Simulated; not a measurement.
# TiH+ (triplet): inputs that go wrong

2 inputs are run for TiH+ (triplet) as typed; the log has to tell whether the result can be used and what must change.

Computed with an electronic-structure code, Gaussian basis. Level: the settings change from run to run.

9 further runs of the same task are left out: 4 for a known fault of the program, 1 that didn't finish, 4 set aside as unsound or not needed. Runs told in other sessions of the task aren't counted.

## Step 1: The geometry

The geometry is a PBE0/def2-TZVP stationary point (not a proven minimum) of the parent state, kept for this charge and spin.

2 atoms, charge 1, spin multiplicity 3.

Atoms are counted from 1 here; the program's logs count them from 0.

Bond lengths: Ti1–H2 1.696 Å.

## Step 2: Attempt 1

The input, in.yaml:

```yaml
crystal:
  periodic: [false, false, false]
  atoms:
    - {symbol: Ti, position_ang: [0.000000, 0.000000, 0.000000]}
    - {symbol: H, position_ang: [0.000000, 0.000000, 1.696000]}
basis:
  gaussian: {orbitals: 6-31G}
total_charge: 1
magnetization: {spin_polarized: true, initial_magnetization: 2}
correlation: {method: mp2, electrons: all}
scf: {max_iter: 3}
output: {forces: true}
```

Launch:

```sh
$ dft run in.yaml --threads 1 --pin off --events-out ev --progress --plain --max-ram 2393MiB
```

The program printed:

```text
Error: invalid value for `basis.gaussian`: such a run doesn't read scf.max_iter; remove what it names
```

Wall time 0.03 s (1 thread of Intel Xeon 6975P-C, shared host).

**Diagnosis.** The run was refused. The input holds a key that the program doesn't read here. To mend it, remove it or spell it as the reference does.

## Step 3: Attempt 2

The input, in.yaml:

```yaml
crystal:
  periodic: [false, false, false]
  atoms:
    - {symbol: Ti, position_ang: [0.000000, 0.000000, 0.000000]}
    - {symbol: H, position_ang: [0.000000, 0.000000, 1.696000]}
basis:
  gaussian: {orbitals: pcseg-2}
total_charge: 1
magnetization: {spin_polarized: false, initial_magnetization: 2}
correlation: {method: sc_nevpt2, electrons: outside_noble_gas}
scf: {omitted_lower_state_checks: [cluster_reference]}
```

The command is unchanged.

The program printed:

```text
Error: this correlation method needs an active space: name one as the reference
```

Wall time 0.03 s (1 thread of Intel Xeon 6975P-C, shared host).

**Diagnosis.** The run was refused. This method needs an active space and has none. Cure: add an active_space block.

## Step 4: Summary

```csv
attempt,level,ended,cause,time
1,MP2 on UHF/6-31G,refused,the input holds a key that the program doesn't read here,0.03 s
2,'sc_nevpt2'/pcseg-2,refused,this method needs an active space and has none,0.03 s
```

2 refused.
